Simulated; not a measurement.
# Ga2TeO3: a trial structure relaxed, part 2 of 4

The task: take a trial cell of Ga2TeO3 to zero force and stress.

DFT PBE, scalar-relativistic, plane waves, PAW.

## Step 3: A loose first relaxation

File input.yaml:

```yaml
crystal:
  lattice:
    - [4.29139052, 0.0, 0.0]
    - [0.0, 4.29139052, 0.0]
    - [0.0, 0.0, 6.11125952]
  atoms:
    - { symbol: Ga, position: [0.0, 0.5, 0.26791] }
    - { symbol: Ga, position: [0.5, 0.0, 0.73209] }
    - { symbol: Te, position: [0.0, 0.0, 0.5] }
    - { symbol: O, position: [0.5, 0.5, 0.0] }
    - { symbol: O, position: [0.0, 0.0, 0.0] }
    - { symbol: O, position: [0.5, 0.5, 0.5] }
basis:
  ecutwfc: 420
kpoints:
  mp_grid: { grid: [4, 4, 4] }
hamiltonian:
  xc: pbe
scf:
  occupations: { method: gaussian, width: 0.1 }
  lower_state_search: "off"
output:
  forces: true
  stress: true
  eigenvalues: true
relax:
  adjacent_minimum: "off"
  f_tol: 0.04
  max_steps: 70
  cell: { stress_tol: 0.4 }
```

On the command line:

```sh
> dft run input.yaml --threads 1 --pin off --max-ram 2560MiB --backend cpu --events-out ev --progress --plain --runs-dir out
```

Output:

```text
Warning: RAYON_NUM_THREADS=1 ignored (pool sized by the plan → 1); use --threads N
Engine: dft, x86_64-unknown-linux-gnu
Pseudopotentials: kind: paw
Pseudopotential: Ga, paw, valence charge 13, recommended cutoff 420 eV (normal), Ga.paw
Pseudopotential: Te, paw, valence charge 16, recommended cutoff 420 eV (normal), Te.paw
Pseudopotential: O, paw, valence charge 6, recommended cutoff 420 eV (normal), O.paw
Functional definition: PBE
  parameter kappa = 0.804
  parameter beta = 0.06672455060314922
  exchange = pbe_x(kappa = kappa, mu = beta*pi^2/3)
  correlation = pbe_c(beta = beta)
Crystal: 6 atoms, lattice volume = 112.545 Å³
Basis set: ecut = 420 eV, 2181 PW (Γ), exchange–correlation on 60×60×90 points (8 copies of the dense FFT grid, shifted against one another)
Bands: 36, of which v1, the nominal top of the filled ones, is band 30 counted from 1 (29 counted from 0)
Symmetry: 8 space group operations
Space group: P-4m2 (ITA 115), of the structure as read, at distance tolerance 4.8e-5 Å
k-points: 18 of 64 (time reversal used)
Non-local potential: Ga, projectors of the file, l = 0: 2, l = 1: 2, l = 2: 3, l = 3: 1
Non-local potential: Te, projectors of the file, l = 0: 2, l = 1: 2, l = 2: 2, l = 3: 2
Non-local potential: O, projectors of the file, l = 0: 2, l = 1: 2, l = 2: 1
PAW form: soft (Blöchl's): semilocal exchange-correlation on the pseudo side does not see the compensation charge
PAW one-centre angular grid: Ga, 590 points (default); XC on 64 Gauss nodes
PAW one-centre angular grid: Te, 590 points (default); XC on 64 Gauss nodes
PAW one-centre angular grid: O, 110 points (default); XC on 64 Gauss nodes
Initial density: superposition of atomic densities (neutral atoms: chi_scale 0, normalization atom), corrected by the library's trained network
Initial wavefunctions: pseudopotential atomic-orbital guess
Functional: x = pbe(κ = 0.804, μ = 0.2195149727645171), c = pbe(β = 0.06672455060314922)
SCF iter   1: F=—  HF=-16238.779285 eV  |F-HF|=—  |Δ(HF+E_count)|=         —  Δρ=3.85e-2  dr2=3.14e0  ethr=1.77e-3  ⟨swp⟩=6.2  Hψ=2820  notcnv=0
preconditioner: auto → LDOS  [metal: Δε(μ)=0.019 eV  Ē_g=12.451 eV  σ=0.100 eV  W_gap=0.11  n_scr=28 (ndim 8)  ℏωp=24.8 eV  f_vac=0.094  D(μ)=9.60/eV (n_scr^D=122)  β→1.0]
SCF iter   2: F=—  HF=-16238.697155 eV  |F-HF|=—  |Δ(HF+E_count)|=   8.21e-2  Δρ=1.70e-2  dr2=2.52e-1  ethr=1.77e-3  ⟨swp⟩=2.0  Hψ=835  notcnv=0  defer=16
SCF iter   3: F=—  HF=-16238.684056 eV  |F-HF|=—  |Δ(HF+E_count)|=   1.31e-2  Δρ=3.34e-3  dr2=1.20e-2  ethr=4.20e-4  ⟨swp⟩=1.7  Hψ=647  notcnv=0  defer=16
SCF iter   4: F=—  HF=-16238.684465 eV  |F-HF|=—  |Δ(HF+E_count)|=   4.09e-4  Δρ=2.00e-3  dr2=3.38e-3  ethr=2.01e-5  ⟨swp⟩=1.1  Hψ=634  notcnv=0  defer=16
SCF iter   5: F=—  HF=-16238.684247 eV  |F-HF|=—  |Δ(HF+E_count)|=   2.18e-4  Δρ=4.44e-4  dr2=3.91e-4  ethr=5.63e-6  ⟨swp⟩=1.0  Hψ=632  notcnv=0  defer=16
SCF iter   6: F=—  HF=-16238.684263 eV  |F-HF|=—  |Δ(HF+E_count)|=   1.61e-5  Δρ=3.64e-4  dr2=2.00e-4  ethr=6.51e-7  ⟨swp⟩=2.0  Hψ=812  notcnv=0  defer=16
SCF iter   7: F=—  HF=-16238.684236 eV  |F-HF|=—  |Δ(HF+E_count)|=   2.62e-5  Δρ=2.30e-4  dr2=8.85e-5  ethr=3.34e-7  ⟨swp⟩=2.0  Hψ=812  notcnv=0  defer=16
SCF iter   8: F=—  HF=-16238.684059 eV  |F-HF|=—  |Δ(HF+E_count)|=   1.78e-4  Δρ=1.17e-4  dr2=2.50e-5  ethr=1.48e-7  ⟨swp⟩=1.0  Hψ=633  notcnv=0  defer=16
SCF iter   9: F=—  HF=-16238.684058 eV  |F-HF|=—  |Δ(HF+E_count)|=   5.47e-7  Δρ=6.16e-5  dr2=7.19e-6  ethr=4.17e-8  ⟨swp⟩=1.0  Hψ=632  notcnv=0  defer=16
SCF iter  10: F=—  HF=-16238.684058 eV  |F-HF|=—  |Δ(HF+E_count)|=   2.67e-7  Δρ=1.06e-5  dr2=2.06e-7  ethr=1.20e-8  ⟨swp⟩=1.0  Hψ=632  notcnv=0  defer=16
SCF iter  11: F=-16238.684058 eV  HF=-16238.684058 eV  |F-HF|=3.05e-8  |Δ(HF+E_count)|=   9.72e-9  Δρ=4.38e-6  dr2=3.28e-8  ethr=1.67e-10  ⟨swp⟩=8.4  Hψ=2424  notcnv=0
SCF 1 converged in 11 iterations: F = -16238.684058 eV  dr2 = 3.28e-8
relax step   1: F+E_penalty+E_count = -16238.68405793 eV  Δ(F+E_penalty+E_count) = +0.000e0 eV  max|allowed force component| = 2.947e0 eV/Å  Δτ_max = 0.0000 Å  P = -9.585 GPa  Ω = 112.545 Å³  (11 SCF iters, dr2 threshold 1.00e-7 eV, accepted)
Crystal: 6 atoms, lattice volume = 104.683 Å³
Basis set: ecut = 420 eV, 1999 PW (Γ), exchange–correlation on 60×60×90 points (8 copies of the dense FFT grid, shifted against one another)
Initial density: handed on by an earlier stage of this run
Initial wavefunctions: those handed on with the density
SCF iter   1: F=—  HF=-16240.921433 eV  |F-HF|=—  |Δ(HF+E_count)|=         —  Δρ=5.50e-2  dr2=4.60e0  ethr=3.10e-3  ⟨swp⟩=6.1  Hψ=2330  notcnv=0
preconditioner: auto → LDOS  [metal: Δε(μ)=0.031 eV  Ē_g=13.027 eV  σ=0.100 eV  W_gap=0.17  n_scr=28 (ndim 8)  ℏωp=25.7 eV  f_vac=0.070  D(μ)=2.80/eV (n_scr^D=20)  β→1.0]
SCF iter   2: F=—  HF=-16241.035668 eV  |F-HF|=—  |Δ(HF+E_count)|=   1.14e-1  Δρ=8.95e-2  dr2=1.32e1  ethr=3.10e-3  ⟨swp⟩=3.0  Hψ=1348  notcnv=0  defer=20  recentre
SCF iter   3: F=—  HF=-16240.598302 eV  |F-HF|=—  |Δ(HF+E_count)|=   4.37e-1  Δρ=3.50e-2  dr2=2.19e0  ethr=3.10e-3  ⟨swp⟩=3.6  Hψ=1196  notcnv=0  defer=18
SCF iter   4: F=—  HF=-16240.461999 eV  |F-HF|=—  |Δ(HF+E_count)|=   1.36e-1  Δρ=1.02e-2  dr2=1.25e-1  ethr=3.10e-3  ⟨swp⟩=2.1  Hψ=825  notcnv=0  defer=19
SCF iter   5: F=—  HF=-16240.453265 eV  |F-HF|=—  |Δ(HF+E_count)|=   8.73e-3  Δρ=1.56e-3  dr2=3.28e-3  ethr=2.09e-4  ⟨swp⟩=1.7  Hψ=951  notcnv=0  defer=19
SCF iter   6: F=—  HF=-16240.453522 eV  |F-HF|=—  |Δ(HF+E_count)|=   2.57e-4  Δρ=1.43e-3  dr2=3.90e-3  ethr=5.46e-6  ⟨swp⟩=2.0  Hψ=809  notcnv=0  defer=19
SCF iter   7: F=—  HF=-16240.453286 eV  |F-HF|=—  |Δ(HF+E_count)|=   2.36e-4  Δρ=2.88e-4  dr2=1.06e-4  ethr=5.46e-6  ⟨swp⟩=1.0  Hψ=629  notcnv=0  defer=19
SCF iter   8: F=—  HF=-16240.453167 eV  |F-HF|=—  |Δ(HF+E_count)|=   1.20e-4  Δρ=1.61e-4  dr2=2.05e-5  ethr=1.77e-7  ⟨swp⟩=2.2  Hψ=1044  notcnv=0  defer=19
SCF iter   9: F=—  HF=-16240.453163 eV  |F-HF|=—  |Δ(HF+E_count)|=   3.43e-6  Δρ=4.56e-5  dr2=4.38e-6  ethr=3.41e-8  ⟨swp⟩=2.0  Hψ=817  notcnv=0  defer=19
SCF iter  10: F=—  HF=-16240.453163 eV  |F-HF|=—  |Δ(HF+E_count)|=   2.83e-7  Δρ=3.86e-5  dr2=2.38e-6  ethr=7.30e-9  ⟨swp⟩=1.3  Hψ=636  notcnv=0  defer=19
SCF iter  11: F=-16240.453163 eV  HF=-16240.453163 eV  |F-HF|=1.20e-7  |Δ(HF+E_count)|=   9.40e-8  Δρ=9.21e-6  dr2=1.29e-7  ethr=1.00e-9  ⟨swp⟩=8.5  Hψ=2753  notcnv=0
SCF 2 converged in 11 iterations: F = -16240.453163 eV  dr2 = 1.29e-7
relax step   2: F+E_penalty+E_count = -16240.45316265 eV  Δ(F+E_penalty+E_count) = -1.769e0 eV  max|allowed force component| = 3.411e0 eV/Å  Δτ_max = 0.1950 Å  P = -11.209 GPa  Ω = 104.683 Å³  energy of the carried Pulay correction = +1.883e-2 eV  (11 SCF iters, dr2 threshold 6.00e-7 eV, accepted)
Crystal: 6 atoms, lattice volume = 98.321 Å³
Basis set: ecut = 420 eV, 1923 PW (Γ), exchange–correlation on 60×60×90 points (8 copies of the dense FFT grid, shifted against one another)
iter 1 solved again at ethr=2.74e-3 eV; its pass at ethr=3.10e-3 eV (dr2=1.64e0 eV) is discarded
SCF iter   1: F=—  HF=-16242.491837 eV  |F-HF|=—  |Δ(HF+E_count)|=         —  Δρ=4.18e-2  dr2=1.65e0  ethr=2.74e-3  ⟨swp⟩=1.0  Hψ=3129  notcnv=0
preconditioner: auto → LDOS  [metal: Δε(μ)=0.066 eV  Ē_g=13.365 eV  σ=0.100 eV  W_gap=0.34  n_scr=28 (ndim 8)  ℏωp=26.5 eV  f_vac=0.058  D(μ)=3.82/eV (n_scr^D=36)  β→1.0]
SCF iter   2: F=—  HF=-16242.442368 eV  |F-HF|=—  |Δ(HF+E_count)|=   4.95e-2  Δρ=4.77e-2  dr2=2.53e0  ethr=2.74e-3  ⟨swp⟩=3.0  Hψ=1212  notcnv=0
SCF iter   3: F=—  HF=-16242.250142 eV  |F-HF|=—  |Δ(HF+E_count)|=   1.92e-1  Δρ=1.08e-2  dr2=1.66e-1  ethr=2.74e-3  ⟨swp⟩=2.0  Hψ=869  notcnv=0  defer=23
SCF iter   4: F=—  HF=-16242.243001 eV  |F-HF|=—  |Δ(HF+E_count)|=   7.14e-3  Δρ=4.08e-3  dr2=2.61e-2  ethr=2.76e-4  ⟨swp⟩=1.9  Hψ=693  notcnv=0  defer=23
SCF iter   5: F=—  HF=-16242.241790 eV  |F-HF|=—  |Δ(HF+E_count)|=   1.21e-3  Δρ=1.54e-3  dr2=2.03e-3  ethr=4.35e-5  ⟨swp⟩=2.3  Hψ=882  notcnv=0  defer=23
SCF iter   6: F=—  HF=-16242.241562 eV  |F-HF|=—  |Δ(HF+E_count)|=   2.28e-4  Δρ=6.22e-4  dr2=4.44e-4  ethr=3.39e-6  ⟨swp⟩=2.0  Hψ=1013  notcnv=0  defer=23
SCF iter   7: F=—  HF=-16242.241478 eV  |F-HF|=—  |Δ(HF+E_count)|=   8.38e-5  Δρ=1.67e-4  dr2=1.74e-5  ethr=7.39e-7  ⟨swp⟩=2.0  Hψ=1025  notcnv=0  defer=23
SCF iter   8: F=—  HF=-16242.241462 eV  |F-HF|=—  |Δ(HF+E_count)|=   1.57e-5  Δρ=4.54e-5  dr2=1.62e-6  ethr=2.89e-8  ⟨swp⟩=2.0  Hψ=985  notcnv=0  defer=23
SCF iter   9: F=-16242.241462 eV  HF=-16242.241462 eV  |F-HF|=3.15e-7  |Δ(HF+E_count)|=   7.90e-8  Δρ=1.78e-5  dr2=3.55e-7  ethr=1.00e-9  ⟨swp⟩=9.3  Hψ=2880  notcnv=0
SCF 3 converged in 9 iterations: F = -16242.241462 eV  dr2 = 3.55e-7
relax step   3: F+E_penalty+E_count = -16242.24146205 eV  Δ(F+E_penalty+E_count) = -1.788e0 eV  max|allowed force component| = 3.228e0 eV/Å  Δτ_max = 0.1971 Å  P = -12.062 GPa  Ω = 98.321 Å³  energy of the carried Pulay correction = +3.509e-2 eV  (9 SCF iters, dr2 threshold 6.00e-7 eV, accepted)
[... from here on, the SCF cycles and remarks between the steps are left out ...]
relax step   4: F+E_penalty+E_count = -16243.84459723 eV  Δ(F+E_penalty+E_count) = -1.603e0 eV  max|allowed force component| = 2.005e0 eV/Å  Δτ_max = 0.1959 Å  P = -9.953 GPa  Ω = 91.963 Å³  energy of the carried Pulay correction = +5.236e-2 eV  (9 SCF iters, dr2 threshold 6.00e-7 eV, accepted)
relax step   5: F+E_penalty+E_count = -16245.13419818 eV  Δ(F+E_penalty+E_count) = -1.290e0 eV  max|allowed force component| = 2.953e-1 eV/Å  Δτ_max = 0.1953 Å  P = -1.898 GPa  Ω = 85.042 Å³  energy of the carried Pulay correction = +7.244e-2 eV  (8 SCF iters, dr2 threshold 6.00e-7 eV, accepted)
relax step   6: F+E_penalty+E_count = -16245.52341013 eV  Δ(F+E_penalty+E_count) = -3.892e-1 eV  max|allowed force component| = 4.265e-1 eV/Å  Δτ_max = 0.0415 Å  P = -1.089 GPa  Ω = 84.331 Å³  energy of the carried Pulay correction = +7.458e-2 eV  (7 SCF iters, dr2 threshold 6.00e-7 eV, accepted)
relax step   7: F+E_penalty+E_count = -16245.77951945 eV  Δ(F+E_penalty+E_count) = -2.561e-1 eV  max|allowed force component| = 4.284e-1 eV/Å  Δτ_max = 0.0567 Å  P = +2.803 GPa  Ω = 83.598 Å³  energy of the carried Pulay correction = +7.680e-2 eV  (7 SCF iters, dr2 threshold 6.00e-7 eV, accepted)
relax step   8: F+E_penalty+E_count = -16245.81942982 eV  Δ(F+E_penalty+E_count) = -3.991e-2 eV  max|allowed force component| = 2.474e-1 eV/Å  Δτ_max = 0.0166 Å  P = -0.886 GPa  Ω = 86.544 Å³  energy of the carried Pulay correction = +6.796e-2 eV  (6 SCF iters, dr2 threshold 6.00e-7 eV, accepted)
relax step   9: F+E_penalty+E_count = -16245.82477010 eV  Δ(F+E_penalty+E_count) = -5.340e-3 eV  max|allowed force component| = 3.942e-2 eV/Å  Δτ_max = 0.0129 Å  P = -0.047 GPa  Ω = 86.178 Å³  energy of the carried Pulay correction = +6.904e-2 eV  (6 SCF iters, dr2 threshold 6.00e-7 eV, accepted)
relax step  10: F+E_penalty+E_count = -16245.82322975 eV  Δ(F+E_penalty+E_count) = +1.540e-3 eV  max|allowed force component| = 3.751e-2 eV/Å  Δτ_max = 0.0000 Å  P = -0.127 GPa  Ω = 86.178 Å³  stress off target by 4.65e-1 GPa  SCF on the basis re-selected at this cell (its energy is not comparable with the rows above)  (7 SCF iters)
relax step  11: F+E_penalty+E_count = -16245.82449062 eV  Δ(F+E_penalty+E_count) = -1.261e-3 eV  max|allowed force component| = 4.855e-3 eV/Å  Δτ_max = 0.0017 Å  P = +0.144 GPa  Ω = 86.103 Å³  energy of the carried Pulay correction = +2.462e-4 eV  (5 SCF iters, dr2 threshold 5.40e-7 eV, accepted)
iter 1 solved again at ethr=4.48e-8 eV; its pass at ethr=3.10e-3 eV (dr2=2.69e-5 eV) is discarded
SCF iter   1: F=—  HF=-16245.824064 eV  |F-HF|=—  |Δ(HF+E_count)|=         —  Δρ=3.46e-5  dr2=2.56e-7  ethr=4.48e-8  ⟨swp⟩=3.2  Hψ=4406  notcnv=0
preconditioner: auto → LDOS  [insulator: Δε(μ)=0.132 eV  Ē_g=14.351 eV  σ=0.100 eV  W_gap=0.61  n_scr=20 (ndim 8)  ℏωp=28.3 eV  f_vac=0.046  D(μ)=0.98/eV (n_scr^D=2)  ε∞_Penn≈4.9  β→1.0]
SCF iter   2: F=—  HF=-16245.824090 eV  |F-HF|=—  |Δ(HF+E_count)|=   2.61e-5  Δρ=2.42e-5  dr2=4.54e-7  ethr=4.27e-10  ⟨swp⟩=2.4  Hψ=1196  notcnv=0
SCF iter   3: F=—  HF=-16245.824090 eV  |F-HF|=—  |Δ(HF+E_count)|=   7.54e-8  Δρ=1.00e-5  dr2=7.68e-8  ethr=4.27e-10  ⟨swp⟩=2.2  Hψ=1101  notcnv=0
SCF iter   4: F=-16245.824090 eV  HF=-16245.824090 eV  |F-HF|=3.37e-9  |Δ(HF+E_count)|=   1.43e-8  Δρ=2.26e-6  dr2=3.76e-9  ethr=6.40e-12  ⟨swp⟩=4.9  Hψ=2970  notcnv=0
SCF 12 converged in 4 iterations: F = -16245.824090 eV  dr2 = 3.76e-9
relax step  12: F+E_penalty+E_count = -16245.82408957 eV  Δ(F+E_penalty+E_count) = +4.010e-4 eV  max|allowed force component| = 4.865e-3 eV/Å  Δτ_max = 0.0000 Å  P = +0.141 GPa  Ω = 86.103 Å³  stress off target by 1.49e-1 GPa  SCF on the basis re-selected at this cell (its energy is not comparable with the rows above)  (4 SCF iters)
basis re-selected at this cell: Δ(F+E_penalty+E_count) = +4.010e-4 eV, ΔP = -0.003 GPa vs the last step (what re-selecting the basis moved, of the pressure what is left beyond the Pulay correction that the steps carried, after the strain that the cell walked since its last selection, with what the two solves' SCF thresholds leave and, on support functions, any second-order correction that the steps lacked; it is no measure of the basis error at this ecutwfc). This SCF's stress stands 1.49e-1 GPa from its target on what of the cell is left free (relax.cell.stress_tol is 4.00e-1 GPa) and its largest allowed force component is 4.87e-3 eV/Å (relax.f_tol is 4.00e-2 eV/Å): within both
SCF converged after 4 iterations
Free energy (F): -16245.824090 eV
Harris-Foulkes:  -16245.824090 eV  (|F-HF|=3.37e-9)
Internal energy: -16245.819200 eV  (E = F + TS)
E sigma→0 (E₀):  -16245.821645 eV
Entropy (-TS):   -0.004889 eV (-0.815 meV/atom)
Fermi energy:    9.955945 eV
--- Per-component energies (eV) ---
  E_band       = -311.658430
  E_kinetic    = 933.746369
  E_local      = -5908.284907  (includes V_loc(G=0)·N_el)
  E_nonlocal   = 693.397110
  E_hartree    = 2897.853907
  E_xc         = -479.990621
  E_vxc        = -498.034517  (∫ρ·V_xc dr)
  E_paw        = -9124.629560  (= ΣΔE_a)
  E_vpaw       = -1328.197763  (= ΣTr[D̂ρ^β])
  E_aug_tail   = 0.006663  (compensation charges beyond the density's cutoff)
  E_ewald      = -5257.918161
  E_smearing   = -0.004889  (= −TS)
  E_closure    = 0.000000  (closes the sum)
  Σ components = -16245.824090   (vs F -16245.824090, Δ=0.00e0)
--- Forces (eV/Å), atoms counted from 1 ---
  atom   1  Ga     0.00000000     0.00000000    -0.00486500
  atom   2  Ga     0.00000000     0.00000000     0.00486500
  atom   3  Te     0.00000000    -0.00000000    -0.00000000
  atom   4  O      0.00000000     0.00000000     0.00000000
  atom   5  O     -0.00000000    -0.00000000    -0.00000000
  atom   6  O      0.00000000    -0.00000000    -0.00000000
  max |Σ_I F_I| component: 1.73e-17 eV/Å
--- Stress (GPa, compression-positive) ---
        0.137327       0.000000       0.000000
        0.000000       0.137327      -0.000000
        0.000000      -0.000000       0.148626
  P = ⅓ Tr σ = 0.1411 GPa (1.411 kbar)
--- Band table (eV; the first three rows and the last of 18) ---
  k-point 0: bands = ["-28.1763", "-28.1402", "-27.9975", "-27.9975", "-27.9463", "-10.7618", "-8.7911", "-8.0670", "-5.2014", "-5.2014", "-5.1289", "-5.1007", "-5.0056", "-5.0056", "-4.9747", "-4.9402", "-4.8857", "-4.0300", "-1.0495", "1.6220", "3.4981", "3.4981", "5.7311", "5.7311", "6.2499", "6.7609", "7.0754", "7.0754", "8.2908", "9.4707", "12.1049", "12.4677", "12.4677", "14.8873", "15.4163", "15.6909"]
  k-point 1: bands = ["-28.1763", "-28.1402", "-27.9975", "-27.9975", "-27.9464", "-10.7587", "-8.7908", "-8.0747", "-5.2007", "-5.2007", "-5.1281", "-5.1022", "-5.0065", "-5.0065", "-4.9747", "-4.9428", "-4.8857", "-4.0293", "-1.1363", "2.1112", "3.5137", "3.5137", "5.0990", "5.6965", "5.6965", "6.8067", "7.0836", "7.0836", "8.8132", "10.0524", "12.0626", "12.4128", "12.4128", "14.5080", "14.5945", "16.1630"]
  k-point 2: bands = ["-28.1763", "-28.1402", "-27.9975", "-27.9975", "-27.9463", "-10.7556", "-8.7905", "-8.0824", "-5.2000", "-5.2000", "-5.1275", "-5.1035", "-5.0074", "-5.0074", "-4.9747", "-4.9454", "-4.8857", "-4.0287", "-1.2112", "3.0457", "3.5295", "3.5295", "3.7918", "5.6623", "5.6623", "6.8573", "7.0916", "7.0916", "8.8570", "11.3186", "11.5982", "12.3632", "12.3632", "13.8316", "14.2847", "17.3025"]
  k-point 17: bands = ["-28.1544", "-28.1503", "-28.0009", "-28.0009", "-27.9375", "-9.5072", "-9.5064", "-7.3269", "-5.0417", "-5.0417", "-5.0262", "-5.0262", "-4.9968", "-4.9817", "-4.9817", "-4.9456", "-4.6788", "-4.6431", "-0.8782", "0.9440", "0.9440", "3.3178", "3.3178", "5.0146", "5.0481", "7.3690", "7.6333", "7.9764", "7.9764", "9.7075", "9.7075", "12.7261", "12.7261", "15.5360", "15.7998", "15.7998"]
--- Relaxed structure (10 steps of the walk, 10 accepted, 2 SCFs on fresh bases) ---
  F+E_penalty+E_count = -16245.82408957 eV   max|allowed force component| = 4.865e-3 eV/Å   (the final SCF, on the basis selected at the relaxed cell)
  cell:  # Å, volume = 86.1030 Å³
    - [3.595760588026438, 6.8473560953885156e-34, 2.945967970101918e-32]
    - [6.8473560953885156e-34, 3.595760588026438, 0.0]
    - [4.1952776655946054e-32, 0.0, 6.65942655768284]
  atoms:
    - { symbol: Ga, position: [-3.555953594204878e-33, 0.5000000000000001, 0.13812675369599342] }
    - { symbol: Ga, position: [0.5000000000000001, 1.0691058840368785e-50, 0.8618732463040066] }
    - { symbol: Te, position: [5.5390411044417935e-33, 2.635549485807631e-82, 0.5] }
    - { symbol: O, position: [0.5000000000000001, 0.5000000000000001, -7.0964237007922355e-19] }
    - { symbol: O, position: [-2.6233134284993985e-33, -6.746541012751011e-83, -7.0964237007922355e-19] }
    - { symbol: O, position: [0.5000000000000001, 0.5000000000000001, 0.5] }
```

It took 78 s on 1 thread of AMD EPYC 7R43 (Zen 3), shared host; peak memory 0.43 GiB.

Relaxation path:

```
step  energy from step 1 (eV/cell)  largest force component (eV/Å)  pressure (GPa)  volume (Å³)
   1                        0.0000                          2.9475           -9.59       112.55
   2                       -1.7691                          3.4109          -11.21       104.68
   3                       -3.5574                          3.2283          -12.06        98.32
   4                       -5.1605                          2.0048           -9.95        91.96
   5                       -6.4501                          0.2953           -1.90        85.04
   6                       -6.8394                          0.4265           -1.09        84.33
   7                       -7.0955                          0.4284            2.80        83.60
   8                       -7.1354                          0.2474           -0.89        86.54
   9                       -7.1407                          0.0394           -0.05        86.18
  10                       -7.1392                          0.0375           -0.13        86.18
  11                       -7.1404                          0.0049            0.14        86.10
  12                       -7.1400                          0.0049            0.14        86.10
```

Step 1 is the start. Steps 10, 12 each repeat the geometry before them on a plane-wave basis chosen anew, so the energy can jump there without any move.

|  | before | after | change |
| --- | --- | --- | --- |
| a (Å) | 4.291 | 3.596 | -16.2 % |
| b (Å) | 4.291 | 3.596 | -16.2 % |
| c (Å) | 6.111 | 6.659 | +9.0 % |
| volume (Å³/atom) | 18.76 | 14.35 | -23.5 % |
| shortest distance (Å) | 2.572 | 2.020 | -21.5 % |
| space group (0.01 Å) | P-4m2 | P-4m2 | same |

Forces and stress were held to the start's 8 operations: a distortion of lower symmetry was not tested.

## Step 4: Another rough relaxation

The end of the coarse run is made exact in the group found at a tolerance of 0.06 Å and reduced to its primitive cell.

File input.yaml:

```yaml
crystal:
  lattice:
    - [3.595760588, 0.0, 0.0]
    - [0.0, 3.595760588, 0.0]
    - [0.0, 0.0, 6.6594265577]
  atoms:
    - { symbol: Ga, position: [0.0, 0.5, 0.1381267537] }
    - { symbol: Ga, position: [0.5, 0.0, 0.8618732463] }
    - { symbol: Te, position: [0.0, 0.0, 0.5] }
    - { symbol: O, position: [0.5, 0.5, 0.0] }
    - { symbol: O, position: [0.0, 0.0, 0.0] }
    - { symbol: O, position: [0.5, 0.5, 0.5] }
basis:
  ecutwfc: 420
kpoints:
  mp_grid: { grid: [6, 6, 4] }
hamiltonian:
  xc: pbe
scf:
  occupations: { method: gaussian, width: 0.1 }
  lower_state_search: "off"
output:
  forces: true
  stress: true
  eigenvalues: true
relax:
  adjacent_minimum: "off"
  f_tol: 0.04
  max_steps: 70
  cell: { stress_tol: 0.4 }
```

On the command line:

```sh
> dft run input.yaml --threads 1 --pin off --max-ram 2560MiB --backend cpu --events-out ev --progress --plain --runs-dir out
```

Output, cut to the lines that bear on the results:

```text
[...]
relax step   3: F+E_penalty+E_count = -16245.87766449 eV  Δ(F+E_penalty+E_count) = -2.345e-3 eV  max|allowed force component| = 3.275e-2 eV/Å  Δτ_max = 0.0000 Å  P = -0.226 GPa  Ω = 86.851 Å³  stress off target by 2.38e-1 GPa  SCF on the basis re-selected at this cell (its energy is not [...]
SCF converged after 5 iterations
Free energy (F): -16245.877664 eV
[...]
E sigma→0 (E₀):  -16245.874402 eV
[...]
    - [3.599137402810069, 0.0, -3.136571023661985e-34]
    - [0.0, 3.599137402810069, 0.0]
    - [-5.808997530256844e-34, 0.0, 6.704711093461453]
  atoms:
    - { symbol: Ga, position: [9.317404622556113e-35, 0.5, 0.13689833352941333] }
    - { symbol: Ga, position: [0.5, 0.0, 0.8631016664705865] }
    - { symbol: Te, position: [-7.755205045121556e-35, 0.0, 0.5] }
    - { symbol: O, position: [0.5, 0.5, 0.0] }
    - { symbol: O, position: [4.296048837945035e-35, 0.0, 0.0] }
    - { symbol: O, position: [0.5, 0.5, 0.5] }
```

Wall time 19 s (1 thread of AMD EPYC 7R43 (Zen 3), shared host); peak memory 0.44 GiB.

[end of part 2 of 4]
